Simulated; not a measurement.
# N2O (nitrous oxide): CCSD/STO-3G

What is the electronic atomisation energy of N2O (nitrous oxide) at CCSD/STO-3G? 

The calculation is run with an electronic-structure code.

30 further runs of the same task are left out: 6 that didn't finish, 24 set aside as unsound or not needed.

### Step 1. The molecule

N2O has 3 atoms, charge 0, and is taken as a singlet. SMILES: `N#[N+][O-]`. Geometry: relaxed at PBE0-D4/def2-TZVP.

Bond lengths: N1–N2 1.118 Å, N2–O3 1.174 Å. Angles: N1–N2–O3 180.0°.

### Step 2. The energy at CCSD/STO-3G

The input, molecule.yaml:

```yaml
crystal:
  periodic: [false, false, false]
  atoms:
    - {symbol: "N", position_ang: [-0.511700, 1.001300, -0.167900]}
    - {symbol: N, position_ang: [-0.008400, 0.016500, -0.002800]}
    - {symbol: O, position_ang: [0.520100, -1.017800, 0.170700]}
basis:
  gaussian:
    orbitals: STO-3G
correlation:
  method: ccsd
  frozen_orbitals: {"N": 1, O: 1}
accuracy: high
scf:
  omitted_lower_state_checks: [cluster_reference, increment]
```

On the command line:

```console
$ dft run molecule.yaml --threads 1 --pin off --max-ram 2610MiB --events-out events.jsonl --progress --plain --runs-dir runs
```

The program printed:

```text
Warning: RAYON_NUM_THREADS=1 ignored (pool sized by the plan → 1); use --threads N
Functional definition: HF
  name "HF"
  exchange = exact_x
  correlation = 0
these checks for a lower state are left out or cut short: cluster_reference, increment
252 factors; integrals over basis functions are off by at most 2.3e-8 eV
mean field evaluation 1: about -4927.0866 eV, gradient 3.7e1 eV
mean field evaluation 2: about -4927.1515 eV, gradient 3.8e1 eV
mean field evaluation 4: about -4930.2822 eV, gradient 4.1e0 eV
mean field evaluation 8: about -4930.3439 eV, gradient 6.9e-2 eV
mean field -4930.34395590 eV, -181.1867984723 hartree, gradient 8.9e-8 eV, S^2 0.000000; 0 other end points of the search recorded, 0 dependent functions left out; unrestricted orbitals would lower it
3 core orbitals not correlated: weight in the atoms' cores, before any rotation towards them, 1.000 or more for the frozen orbitals, at most 0.000 for the correlated occupied ones
reference -4930.34395590 eV, -181.1867984723 hartree; 8, 8 occupied and 4, 4 virtual orbitals, 252 factors
second order -6.44151662 eV of doubles, -0.00000000 eV of singles
cycle   1  -5.45087695 eV  change    9.9e-1 eV  update   1.6e-1
cycle   2  -5.93305621 eV  change   -4.8e-1 eV  update   9.1e-2
cycle   3  -6.02271696 eV  change   -9.0e-2 eV  update   2.2e-2
cycle   4  -6.03514470 eV  change   -1.2e-2 eV  update   7.9e-3
cycle   5  -6.03807430 eV  change   -2.9e-3 eV  update   2.2e-3
cycle   6  -6.03997537 eV  change   -1.9e-3 eV  update   5.8e-4
cycle   7  -6.03997120 eV  change    4.2e-6 eV  update   1.9e-4
cycle   8  -6.04007666 eV  change   -1.1e-4 eV  update   6.6e-5
cycle   9  -6.04012698 eV  change   -5.0e-5 eV  update   1.3e-5
cycle  10  -6.04012377 eV  change    3.2e-6 eV  update   3.8e-6
cycle  11  -6.04012976 eV  change   -6.0e-6 eV  update   1.2e-6
cycle  12  -6.04013070 eV  change   -9.4e-7 eV  update   3.6e-7
cycle  13  -6.04013097 eV  change   -2.7e-7 eV  update   8.3e-8
cycle  14  -6.04013098 eV  change   -9.6e-9 eV  update   2.5e-8
cycle  15  -6.04013076 eV  change    2.1e-7 eV  update   1.1e-7
cycle  16  -6.04013069 eV  change    7.1e-8 eV  update   3.4e-8
cycle  17  -6.04013067 eV  change    2.5e-8 eV  update   1.2e-8
cycle  18  -6.04013065 eV  change    1.5e-8 eV  update   3.9e-9
cycle  19  -6.04013066 eV  change   -3.9e-9 eV  update   1.6e-9
cycle  20  -6.04013066 eV  change  -1.3e-10 eV  update  6.2e-10
Total energy: -4936.38408656 eV, -181.4087691798 hartree
Checks for a lower state left out: cluster_reference, increment
```

Wall time 0.31 s (1 thread of Intel Xeon Platinum 8375C at 2.90GHz (Ice Lake), shared host).

### Step 3. The N atom

The input, input.yaml:

```yaml
crystal:
  periodic: [false, false, false]
  atoms:
    - {symbol: "N", position_ang: [0.000000, 0.000000, 0.000000]}
basis:
  gaussian: {orbitals: STO-3G}
magnetization: {spin_polarized: true, initial_magnetization: 3}
correlation: {method: ccsd, frozen_orbitals: {"N": 1}}
accuracy: high
scf: {omitted_lower_state_checks: [cluster_reference, increment]}
```

Run the same way, it converges to -53.71901 Eh (log not shown).

### Step 4. The O atom at the same level

The input, input.yaml:

```yaml
crystal:
  periodic: [false, false, false]
  atoms:
    - {symbol: O, position_ang: [0.000000, 0.000000, 0.000000]}
basis:
  gaussian: {orbitals: STO-3G}
magnetization: {spin_polarized: true, initial_magnetization: 2}
correlation: {method: ccsd, frozen_orbitals: {O: 1}}
accuracy: high
scf: {omitted_lower_state_checks: [cluster_reference, increment]}
```

Run the same way, it converges to -73.80415 Eh (log not shown).

### Step 5. Outcome

Level: CCSD/STO-3G, 3 core orbitals frozen.

| quantity | value |
| --- | --- |
| molecule: total energy | -181.40877 Eh |
| molecule: correlation energy (3 core orbitals frozen) | -222.0 mEh |
| molecule: T1 diagnostic | 0.021 |
| N atom: total energy | -53.71901 Eh |
| N atom: correlation energy (1 core orbital frozen) | 0.0 mEh |
| N atom: ⟨S²⟩ of the reference determinant | 3.750 |
| N atom: T1 diagnostic | 0.000 |
| O atom: total energy | -73.80415 Eh |
| O atom: correlation energy (1 core orbital frozen) | 0.0 mEh |
| O atom: ⟨S²⟩ of the reference determinant | 2.000 |
| O atom: T1 diagnostic | 0.000 |
| electronic atomisation energy | 4.533 eV |

Taking the molecule apart into free atoms costs 4.53 eV (105 kcal/mol), before zero-point energy and without spin-orbit coupling. In a minimal basis such a difference can be off by several eV, whatever the method. The T1 diagnostic (molecule) of 0.021 is above the customary mark for such species, so a single reference may not serve. The restricted solution (molecule) is unstable to spin breaking: an unrestricted one lies lower.
